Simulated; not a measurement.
# Ionisation of Rn²⁺: one atom, several choices of relativity

The task here is to estimate one member of a computed series from the others.

The numbers are computed with a radial shooting solver on a logarithmic mesh, Libxc functionals (Kohn-Sham, PBE, spin-unpolarised, spherical densities), except any that are marked as measured or tabulated.

## Starting point

```
element       : radon (Z = 86)
charge        : +2
electrons     : 84
configuration : [Hg] 6p4
ion           : Rn³⁺, [Hg] 6p3
choices       : non-relativistic; scalar-relativistic; Dirac, 2j+1 shares; Dirac, low j first; scalar-relativistic, finite nucleus; Dirac, 2j+1 shares, finite nucleus; Dirac, c × 2; Dirac, c × 10; Dirac, c × 1.5
```

Set-up of the first run:

Settings of this run:

```text
Z 86
configuration [Hg] 6p4 7s0 5f0
relativity non-relativistic
functional pbe,pbe
spin unpolarised
nucleus point
```

Steps of the session up to this table: non-relativistic: Rn²⁺.

One table of the session follows, with a row left open; its other results are not shown here.

It belongs to the step «non-relativistic: Rn²⁺». From the orbitals of this run (lengths in bohr):

```
level     <r>  outermost maximum (interpolated)  90 % within  nodes
   4f  0.3993                             0.317        0.624      0
   5s  0.8594                             0.804         1.22      4
   5p  0.9084                             0.837         1.30      3
   5d   1.059                             0.930         1.56      2
   6s   2.018                              1.83         2.87      5
   6p   2.306                              2.05         3.32      4
   7s       ?                                 ?            ?      ?
   5f   2.619                              1.67         4.49      1
```

**Question.** Estimate the row for 7s.

**Answer.** <r>: 4.536; outermost maximum (interpolated): 4.25; 90 % within: 6.38; nodes: 6. In the column «<r>» it is the highest.

Limits of these values: Spin polarisation and multiplet splitting of open shells are left out at every level.

Cost: 18 timed runs behind this took 0.19 to 0.34 s of wall time each (median 0.27 s), on one thread (processor not recorded).
